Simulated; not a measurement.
**NaGa2: a trial structure relaxed**

Where does NaGa2 go from the start given, AlB2 type (P6/mmm, No. 191)?

Program: an electronic-structure code. Level of theory: DFT PBE, scalar-relativistic, plane waves, PAW. These are calculated values, not measurements.

## (1) The system as given

Symmetry: P6/mmm, No. 191, hexagonal system. The conventional cell has a = 3.826 Å, b = 3.826 Å, c = 4.131 Å, α = 90.00°, β = 90.00°, γ = 120.00°. Na (site symmetry 6/mmm) has 12 Ga at 3.02 Å as nearest neighbours. Ga (site symmetry -6m2) has 3 Ga at 2.21 Å as nearest neighbours.

Coordinates:

```
CELL_PARAMETERS angstrom
3.82626 0.00000 0.00000
-1.91313 3.31364 0.00000
0.00000 0.00000 4.13134
ATOMIC_POSITIONS crystal
Na 0.00000 0.00000 0.00000
Ga 0.33333 0.66667 0.50000
Ga 0.66667 0.33333 0.50000
```

## (2) Probe: one point at the start

Input file input.yaml:

```yaml
crystal:
  lattice:
    - [3.8262601513, 0.0, 0.0]
    - [-1.9131300756, 3.3136384925, 0.0]
    - [0.0, 0.0, 4.1313440171]
  atoms:
    - { symbol: Na, position: [0.0, 0.0, 0.0] }
    - { symbol: Ga, position: [0.3333333333, 0.6666666667, 0.5] }
    - { symbol: Ga, position: [0.6666666667, 0.3333333333, 0.5] }
basis:
  ecutwfc: 420
kpoints:
  mp_grid: { grid: [6, 6, 4] }
hamiltonian:
  xc: pbe
scf:
  occupations: { method: gaussian, width: 0.1 }
  lower_state_search: "off"
output:
  forces: true
  stress: true
  eigenvalues: true
```

Started as:

```bash
> dft run input.yaml --threads 1 --pin off --max-ram 2560MiB --backend cpu --events-out ev --progress --plain --runs-dir out
```

The program printed, cut to the lines that bear on the results:

```text
[...]
SCF converged after 7 iterations
Free energy (F): -9051.514162 eV
[...]
E sigma→0 (E₀):  -9051.511517 eV
Entropy (-TS):   -0.005290 eV (-1.763 meV/atom)
Fermi energy:    8.337802 eV
[...]
--- Forces (eV/Å), atoms counted from 1 ---
  atom   1  Na     0.00000000     0.00000000     0.00000000
  atom   2  Ga     0.00000000     0.00000000     0.00000000
  atom   3  Ga    -0.00000000    -0.00000000     0.00000000
[...]
--- Stress (GPa, compression-positive) ---
       33.092110      -0.000000       0.000000
       -0.000000      33.092110       0.000000
        0.000000       0.000000       7.759686
  P = ⅓ Tr σ = 24.6480 GPa (246.480 kbar)
--- Band table (eV; the first three rows and the last of 21) ---
  k-point 0: bands = ["-43.2542", "-15.1991", "-15.1751", "-15.1751", "-6.6136", "-6.3835", "-6.3835", "-6.3449", "-6.3449", "-6.0659", "-6.0659", "-5.8508", "-5.8508", "-5.8035", "-1.8025", "7.7078", "10.0966", "10.0966", "11.2215", "12.7385", "13.9342", "13.9342"]
[...]
```

Run time: 3.1 s. Hardware: 1 thread of Arm Neoverse N1, shared host; peak memory 0.3 GiB.

Read-out: pressure 24.6 GPa, largest force 0.00 eV/Å, gap on this mesh none (metal). Stress or forces are large, so a loose relaxation on a coarse mesh comes first.

## (3) A loose first relaxation

Changes to input.yaml since step 2:

```diff
@@ -22 +22,6 @@
   eigenvalues: true
+relax:
+  adjacent_minimum: "off"
+  f_tol: 0.04
+  max_steps: 70
+  cell: { stress_tol: 0.4 }
```

Started as:

```bash
> dft run input.yaml --threads 1 --pin off --max-ram 2560MiB --backend cpu --events-out ev --progress --plain --runs-dir out
```

The program printed:

```text
Warning: RAYON_NUM_THREADS=1 ignored (pool sized by the plan → 1); use --threads N
Engine: dft, aarch64-unknown-linux-gnu
Pseudopotentials: kind: paw
Pseudopotential: Na, paw, valence charge 9, recommended cutoff 420 eV (normal), Na.paw
Pseudopotential: Ga, paw, valence charge 13, recommended cutoff 420 eV (normal), Ga.paw
Functional definition: PBE
  parameter kappa = 0.804
  parameter beta = 0.06672455060314922
  exchange = pbe_x(kappa = kappa, mu = beta*pi^2/3)
  correlation = pbe_c(beta = beta)
Crystal: 3 atoms, lattice volume = 52.381 Å³
Basis set: ecut = 420 eV, 1033 PW (Γ), exchange–correlation on 54×54×60 points (8 copies of the dense FFT grid, shifted against one another)
Bands: 22, of which v1, the nominal top of the filled ones, is band 18 counted from 1 (17 counted from 0)
Symmetry: 24 space group operations
Space group: P6/mmm (ITA 191), of the structure as read, at distance tolerance 3.7e-5 Å
k-points: 21 of 144
Non-local potential: Na, projectors of the file, l = 0: 3, l = 1: 2, l = 2: 1
Non-local potential: Ga, projectors of the file, l = 0: 2, l = 1: 2, l = 2: 3, l = 3: 1
PAW form: soft (Blöchl's): semilocal exchange-correlation on the pseudo side does not see the compensation charge
PAW one-centre angular grid: Na, 110 points (default); XC on 64 Gauss nodes
PAW one-centre angular grid: Ga, 590 points (default); XC on 64 Gauss nodes
Initial density: superposition of atomic densities (neutral atoms: chi_scale 0, normalization atom), corrected by the library's trained network
Initial wavefunctions: pseudopotential atomic-orbital guess
Functional: x = pbe(κ = 0.804, μ = 0.2195149727645171), c = pbe(β = 0.06672455060314922)
SCF iter   1: F=—  HF=-9051.515300 eV  |F-HF|=—  |Δ(HF+E_count)|=         —  Δρ=2.22e-3  dr2=3.68e-3  ethr=1.77e-3  ⟨swp⟩=5.7  Hψ=2160  notcnv=0
preconditioner: auto → Resta (q_TF=auto, 2.551 Å⁻¹)  ε∞=3.4  [insulator: Δε(μ)=0.167 eV  Ē_g=19.108 eV  σ=0.100 eV  W_gap=0.73  n_scr=20 (ndim 8)  ℏωp=29.5 eV  f_vac=0.000  D(μ)=1.12/eV (n_scr^D=8)  ε∞_Penn≈3.4]
SCF iter   2: F=—  HF=-9051.514429 eV  |F-HF|=—  |Δ(HF+E_count)|=   8.71e-4  Δρ=1.26e-3  dr2=1.33e-3  ethr=1.05e-5  ⟨swp⟩=2.0  Hψ=713  notcnv=0
SCF iter   3: F=—  HF=-9051.514208 eV  |F-HF|=—  |Δ(HF+E_count)|=   2.21e-4  Δρ=4.67e-4  dr2=8.19e-5  ethr=3.81e-6  ⟨swp⟩=2.0  Hψ=546  notcnv=0
SCF iter   4: F=—  HF=-9051.514161 eV  |F-HF|=—  |Δ(HF+E_count)|=   4.65e-5  Δρ=1.49e-4  dr2=7.01e-6  ethr=2.34e-7  ⟨swp⟩=2.0  Hψ=813  notcnv=0
SCF iter   5: F=—  HF=-9051.514162 eV  |F-HF|=—  |Δ(HF+E_count)|=   9.91e-7  Δρ=5.15e-5  dr2=1.22e-6  ethr=2.00e-8  ⟨swp⟩=2.0  Hψ=796  notcnv=0
SCF iter   6: F=—  HF=-9051.514162 eV  |F-HF|=—  |Δ(HF+E_count)|=   3.28e-7  Δρ=2.49e-5  dr2=1.25e-7  ethr=3.48e-9  ⟨swp⟩=2.0  Hψ=747  notcnv=0
SCF iter   7: F=-9051.514162 eV  HF=-9051.514162 eV  |F-HF|=6.17e-9  |Δ(HF+E_count)|=   5.23e-8  Δρ=4.55e-6  dr2=4.90e-9  ethr=2.86e-10  ⟨swp⟩=5.7  Hψ=1848  notcnv=0
SCF 1 converged in 7 iterations: F = -9051.514162 eV  dr2 = 4.90e-9
relax step   1: F+E_penalty+E_count = -9051.51416206 eV  Δ(F+E_penalty+E_count) = +0.000e0 eV  max|allowed force component| = 6.168e-17 eV/Å  Δτ_max = 0.0000 Å  P = +24.648 GPa  Ω = 52.381 Å³  (7 SCF iters, dr2 threshold 1.00e-7 eV, accepted)
Crystal: 3 atoms, lattice volume = 58.674 Å³
Basis set: ecut = 420 eV, 1143 PW (Γ), exchange–correlation on 54×54×60 points (8 copies of the dense FFT grid, shifted against one another)
Initial density: handed on by an earlier stage of this run
Initial wavefunctions: those handed on with the density
iter 1 solved again at ethr=6.16e-5 eV; its pass at ethr=3.10e-3 eV (dr2=2.16e-2 eV) is discarded
SCF iter   1: F=—  HF=-9052.333889 eV  |F-HF|=—  |Δ(HF+E_count)|=         —  Δρ=7.50e-3  dr2=2.13e-2  ethr=6.16e-5  ⟨swp⟩=1.8  Hψ=2905  notcnv=0
preconditioner: auto → Kerker (q_TF=auto, 2.503 Å⁻¹)  [metal: Δε(μ)=0.034 eV  Ē_g=18.674 eV  σ=0.100 eV  W_gap=0.19  n_scr=20 (ndim 8)  ℏωp=27.8 eV  f_vac=0.000  D(μ)=1.53/eV (n_scr^D=8)]
SCF iter   2: F=—  HF=-9052.328770 eV  |F-HF|=—  |Δ(HF+E_count)|=   5.12e-3  Δρ=3.40e-3  dr2=5.57e-3  ethr=6.10e-5  ⟨swp⟩=3.0  Hψ=721  notcnv=0
SCF iter   3: F=—  HF=-9052.327006 eV  |F-HF|=—  |Δ(HF+E_count)|=   1.76e-3  Δρ=1.61e-3  dr2=1.38e-3  ethr=1.59e-5  ⟨swp⟩=2.0  Hψ=692  notcnv=0
SCF iter   4: F=—  HF=-9052.326508 eV  |F-HF|=—  |Δ(HF+E_count)|=   4.98e-4  Δρ=5.93e-4  dr2=2.73e-4  ethr=3.93e-6  ⟨swp⟩=2.0  Hψ=737  notcnv=0
SCF iter   5: F=—  HF=-9052.326525 eV  |F-HF|=—  |Δ(HF+E_count)|=   1.65e-5  Δρ=1.48e-4  dr2=3.85e-5  ethr=7.81e-7  ⟨swp⟩=3.0  Hψ=735  notcnv=0
SCF iter   6: F=—  HF=-9052.326523 eV  |F-HF|=—  |Δ(HF+E_count)|=   2.03e-6  Δρ=6.54e-5  dr2=4.22e-6  ethr=1.10e-7  ⟨swp⟩=2.2  Hψ=573  notcnv=0
SCF iter   7: F=-9052.326523 eV  HF=-9052.326523 eV  |F-HF|=8.37e-11  |Δ(HF+E_count)|=   1.32e-7  Δρ=1.96e-5  dr2=1.87e-7  ethr=8.57e-10  ⟨swp⟩=5.3  Hψ=2558  notcnv=0
SCF 2 converged in 7 iterations: F = -9052.326523 eV  dr2 = 1.87e-7
relax step   2: F+E_penalty+E_count = -9052.32652260 eV  Δ(F+E_penalty+E_count) = -8.124e-1 eV  max|allowed force component| = 1.480e-16 eV/Å  Δτ_max = 0.0000 Å  P = +11.672 GPa  Ω = 58.674 Å³  energy of the carried Pulay correction = -1.325e-3 eV  (7 SCF iters, dr2 threshold 3.00e-7 eV, accepted)
Crystal: 3 atoms, lattice volume = 64.524 Å³
Basis set: ecut = 420 eV, 1221 PW (Γ), exchange–correlation on 54×54×60 points (8 copies of the dense FFT grid, shifted against one another)
iter 1 solved again at ethr=4.43e-5 eV; its pass at ethr=3.10e-3 eV (dr2=1.55e-2 eV) is discarded
SCF iter   1: F=—  HF=-9052.694655 eV  |F-HF|=—  |Δ(HF+E_count)|=         —  Δρ=5.55e-3  dr2=1.52e-2  ethr=4.43e-5  ⟨swp⟩=2.0  Hψ=3114  notcnv=0
preconditioner: auto → Resta (q_TF=auto, 2.464 Å⁻¹)  ε∞=3.1  [insulator: Δε(μ)=0.273 eV  Ē_g=18.225 eV  σ=0.100 eV  W_gap=0.64  n_scr=20 (ndim 8)  ℏωp=26.6 eV  f_vac=0.000  D(μ)=0.76/eV (n_scr^D=0)  ε∞_Penn≈3.1]
SCF iter   2: F=—  HF=-9052.691081 eV  |F-HF|=—  |Δ(HF+E_count)|=   3.57e-3  Δρ=2.35e-3  dr2=3.66e-3  ethr=4.34e-5  ⟨swp⟩=3.0  Hψ=728  notcnv=0
SCF iter   3: F=—  HF=-9052.690132 eV  |F-HF|=—  |Δ(HF+E_count)|=   9.49e-4  Δρ=1.07e-3  dr2=6.10e-4  ethr=1.04e-5  ⟨swp⟩=2.0  Hψ=728  notcnv=0
SCF iter   4: F=—  HF=-9052.689780 eV  |F-HF|=—  |Δ(HF+E_count)|=   3.52e-4  Δρ=2.85e-4  dr2=5.54e-5  ethr=1.74e-6  ⟨swp⟩=2.0  Hψ=751  notcnv=0
SCF iter   5: F=—  HF=-9052.689743 eV  |F-HF|=—  |Δ(HF+E_count)|=   3.71e-5  Δρ=5.00e-5  dr2=2.14e-6  ethr=1.58e-7  ⟨swp⟩=3.0  Hψ=803  notcnv=0
SCF iter   6: F=-9052.689744 eV  HF=-9052.689744 eV  |F-HF|=2.50e-8  |Δ(HF+E_count)|=   2.50e-7  Δρ=1.48e-5  dr2=7.12e-8  ethr=8.57e-10  ⟨swp⟩=6.9  Hψ=2277  notcnv=0
SCF 3 converged in 6 iterations: F = -9052.689744 eV  dr2 = 7.12e-8
relax step   3: F+E_penalty+E_count = -9052.68974358 eV  Δ(F+E_penalty+E_count) = -3.632e-1 eV  max|allowed force component| = 1.542e-16 eV/Å  Δτ_max = 0.0000 Å  P = +3.795 GPa  Ω = 64.524 Å³  energy of the carried Pulay correction = -2.419e-3 eV  (6 SCF iters, dr2 threshold 3.00e-7 eV, accepted)
[... 13 lines left out ...]
relax step   4: F+E_penalty+E_count = -9052.74030246 eV  Δ(F+E_penalty+E_count) = -5.056e-2 eV  max|allowed force component| = 8.635e-17 eV/Å  Δτ_max = 0.0000 Å  P = -1.516 GPa  Ω = 69.882 Å³  energy of the carried Pulay correction = -3.318e-3 eV  (8 SCF iters, dr2 threshold 3.00e-7 eV, accepted)
[... 12 lines left out ...]
relax step   5: F+E_penalty+E_count = -9052.75178160 eV  Δ(F+E_penalty+E_count) = -1.148e-2 eV  max|allowed force component| = 1.234e-17 eV/Å  Δτ_max = 0.0000 Å  P = +0.244 GPa  Ω = 67.239 Å³  energy of the carried Pulay correction = -2.872e-3 eV  (7 SCF iters, dr2 threshold 3.00e-7 eV, accepted)
[... 14 lines left out ...]
relax step   6: F+E_penalty+E_count = -9052.77458494 eV  Δ(F+E_penalty+E_count) = -2.280e-2 eV  max|allowed force component| = 5.551e-17 eV/Å  Δτ_max = 0.0000 Å  P = +0.924 GPa  Ω = 67.239 Å³  stress off target by 1.11e0 GPa  SCF on the basis re-selected at this cell (its energy is not comparable with the rows above)  (9 SCF iters)
[... 12 lines left out ...]
relax step   7: F+E_penalty+E_count = -9052.77900613 eV  Δ(F+E_penalty+E_count) = -4.421e-3 eV  max|allowed force component| = 1.542e-16 eV/Å  Δτ_max = 0.0000 Å  P = +0.210 GPa  Ω = 68.647 Å³  energy of the carried Pulay correction = -2.481e-4 eV  (6 SCF iters, dr2 threshold 3.00e-7 eV, accepted)
iter 1 solved again at ethr=2.48e-7 eV; its pass at ethr=3.10e-3 eV (dr2=8.69e-5 eV) is discarded
SCF iter   1: F=—  HF=-9052.777976 eV  |F-HF|=—  |Δ(HF+E_count)|=         —  Δρ=3.47e-4  dr2=1.94e-6  ethr=2.48e-7  ⟨swp⟩=2.4  Hψ=2948  notcnv=0
preconditioner: auto → Kerker (q_TF=auto, 2.439 Å⁻¹)  [metal: Δε(μ)=0.104 eV  Ē_g=17.860 eV  σ=0.100 eV  W_gap=0.43  n_scr=20 (ndim 8)  ℏωp=25.7 eV  f_vac=0.000  D(μ)=1.64/eV (n_scr^D=8)]
SCF iter   2: F=—  HF=-9052.778886 eV  |F-HF|=—  |Δ(HF+E_count)|=   9.11e-4  Δρ=1.77e-4  dr2=6.40e-7  ethr=5.55e-9  ⟨swp⟩=2.0  Hψ=734  notcnv=0
SCF iter   3: F=—  HF=-9052.779193 eV  |F-HF|=—  |Δ(HF+E_count)|=   3.07e-4  Δρ=2.40e-5  dr2=4.39e-8  ethr=1.83e-9  ⟨swp⟩=2.0  Hψ=804  notcnv=0
SCF iter   4: F=—  HF=-9052.779198 eV  |F-HF|=—  |Δ(HF+E_count)|=   5.38e-6  Δρ=4.15e-6  dr2=1.54e-8  ethr=1.25e-10  ⟨swp⟩=2.0  Hψ=741  notcnv=0
SCF iter   5: F=—  HF=-9052.779198 eV  |F-HF|=—  |Δ(HF+E_count)|=   6.00e-8  Δρ=1.62e-6  dr2=5.34e-9  ethr=4.40e-11  ⟨swp⟩=1.8  Hψ=693  notcnv=0
SCF iter   6: F=-9052.779198 eV  HF=-9052.779198 eV  |F-HF|=6.20e-10  |Δ(HF+E_count)|=  9.42e-10  Δρ=5.18e-7  dr2=2.91e-10  ethr=5.49e-12  ⟨swp⟩=4.0  Hψ=1349  notcnv=0
SCF 8 converged in 6 iterations: F = -9052.779198 eV  dr2 = 2.91e-10
relax step   8: F+E_penalty+E_count = -9052.77919825 eV  Δ(F+E_penalty+E_count) = -1.921e-4 eV  max|allowed force component| = 6.168e-17 eV/Å  Δτ_max = 0.0000 Å  P = +0.203 GPa  Ω = 68.647 Å³  stress off target by 2.30e-1 GPa  SCF on the basis re-selected at this cell (its energy is not comparable with the rows above)  (6 SCF iters)
basis re-selected at this cell: Δ(F+E_penalty+E_count) = -1.921e-4 eV, ΔP = -0.008 GPa vs the last step (what re-selecting the basis moved, of the pressure what is left beyond the Pulay correction that the steps carried, after the strain that the cell walked since its last selection, with what the two solves' SCF thresholds leave and, on support functions, any second-order correction that the steps lacked; it is no measure of the basis error at this ecutwfc). This SCF's stress stands 2.30e-1 GPa from its target on what of the cell is left free (relax.cell.stress_tol is 4.00e-1 GPa) and its largest allowed force component is 6.17e-17 eV/Å (relax.f_tol is 4.00e-2 eV/Å): within both
SCF converged after 6 iterations
Free energy (F): -9052.779198 eV
Harris-Foulkes:  -9052.779198 eV  (|F-HF|=6.20e-10)
Internal energy: -9052.770983 eV  (E = F + TS)
E sigma→0 (E₀):  -9052.775091 eV
Entropy (-TS):   -0.008215 eV (-2.738 meV/atom)
Fermi energy:    5.894036 eV
--- Per-component energies (eV) ---
  E_band       = -360.623508
  E_kinetic    = 350.727457
  E_local      = -5436.792883  (includes V_loc(G=0)·N_el)
  E_nonlocal   = 958.919634
  E_hartree    = 2391.853589
  E_xc         = -177.381289
  E_vxc        = -166.028566  (∫ρ·V_xc dr)
  E_paw        = -4234.258882  (= ΣΔE_a)
  E_vpaw       = -851.156814  (= ΣTr[D̂ρ^β])
  E_aug_tail   = -0.000241  (compensation charges beyond the density's cutoff)
  E_ewald      = -2905.838367
  E_smearing   = -0.008215  (= −TS)
  E_closure    = 0.000000  (closes the sum)
  Σ components = -9052.779198   (vs F -9052.779198, Δ=0.00e0)
--- Forces (eV/Å), atoms counted from 1 ---
  atom   1  Na     0.00000000    -0.00000000     0.00000000
  atom   2  Ga     0.00000000     0.00000000     0.00000000
  atom   3  Ga    -0.00000000     0.00000000     0.00000000
  max |Σ_I F_I| component: 3.70e-17 eV/Å
--- Stress (GPa, compression-positive) ---
        0.230220      -0.000000       0.000000
       -0.000000       0.230220       0.000000
        0.000000       0.000000       0.147549
  P = ⅓ Tr σ = 0.2027 GPa (2.027 kbar)
--- Band table (eV; the first three rows and the last of 21) ---
  k-point 0: bands = ["-46.2275", "-18.1573", "-18.1442", "-18.1442", "-8.9231", "-8.8082", "-8.8082", "-8.7883", "-8.7883", "-8.6249", "-8.6249", "-8.6035", "-8.6035", "-8.5925", "-3.0341", "6.2206", "6.4733", "6.4733", "6.7281", "9.0497", "9.6767", "9.6767"]
  k-point 1: bands = ["-46.2275", "-18.1612", "-18.1439", "-18.1439", "-8.9184", "-8.8112", "-8.8112", "-8.7880", "-8.7880", "-8.6248", "-8.6248", "-8.6044", "-8.6044", "-8.5865", "-2.7393", "3.9701", "6.7037", "6.7037", "7.0479", "9.9374", "9.9374", "12.2671"]
  k-point 2: bands = ["-46.2274", "-18.1652", "-18.1435", "-18.1435", "-8.9138", "-8.8141", "-8.8141", "-8.7877", "-8.7877", "-8.6248", "-8.6248", "-8.6052", "-8.6052", "-8.5804", "-2.3666", "2.6185", "6.9733", "6.9733", "7.4950", "10.2733", "10.2733", "10.9865"]
  k-point 20: bands = ["-46.2273", "-18.1635", "-18.1478", "-18.1478", "-9.0070", "-8.8733", "-8.8733", "-8.8543", "-8.7159", "-8.7159", "-8.5720", "-8.5632", "-8.5632", "-8.3635", "0.3401", "0.3401", "3.5631", "5.5176", "5.5176", "8.7495", "12.4972", "12.4972"]
--- Relaxed structure (6 steps of the walk, 6 accepted, 2 SCFs on fresh bases) ---
  F+E_penalty+E_count = -9052.77919825 eV   max|allowed force component| = 6.168e-17 eV/Å   (the final SCF, on the basis selected at the relaxed cell)
  cell:  # Å, volume = 68.6468 Å³
    - [4.358312617093106, -3.288159706666355e-11, 0.0]
    - [-2.1791563085180767, 3.7744094440533114, 0.0]
    - [0.0, 0.0, 4.17304606960955]
  atoms:
    - { symbol: Na, position: [1.9254748010651895e-34, 7.749507371934088e-35, 0.0] }
    - { symbol: Ga, position: [0.3333333333333333, 0.6666666666666667, 0.5] }
    - { symbol: Ga, position: [0.6666666666666666, 0.33333333333333337, 0.5] }
```

Run time: 31 s. Hardware: 1 thread of Arm Neoverse N1, shared host; peak memory 0.33 GiB.

Relaxation path:

| step | E - E(step 1) (eV/cell) | largest force component (eV/Å) | pressure (GPa) | volume (Å³) |
| --- | --- | --- | --- | --- |
| 1 | 0.0000 | 0.0000 | 24.65 | 52.38 |
| 2 | -0.8124 | 0.0000 | 11.67 | 58.67 |
| 3 | -1.1756 | 0.0000 | 3.79 | 64.52 |
| 4 | -1.2261 | 0.0000 | -1.52 | 69.88 |
| 5 | -1.2376 | 0.0000 | 0.24 | 67.24 |
| 6 | -1.2604 | 0.0000 | 0.92 | 67.24 |
| 7 | -1.2648 | 0.0000 | 0.21 | 68.65 |
| 8 | -1.2650 | 0.0000 | 0.20 | 68.65 |

Step 1 is the start. Steps 6, 8 each repeat the geometry before them on a plane-wave basis chosen anew, so the energy can jump there without any move.

|  | before | after | change |
| --- | --- | --- | --- |
| a (Å) | 3.826 | 4.358 | +13.9 % |
| b (Å) | 3.826 | 4.358 | +13.9 % |
| c (Å) | 4.131 | 4.173 | +1.0 % |
| volume (Å³/atom) | 17.46 | 22.88 | +31.1 % |
| shortest distance (Å) | 2.209 | 2.516 | +13.9 % |
| space group (0.01 Å) | P6/mmm | P6/mmm | same |

The run keeps the 24 symmetry operations of the start, so it could not have lowered the symmetry.

(Continued in part 2 of 3.)
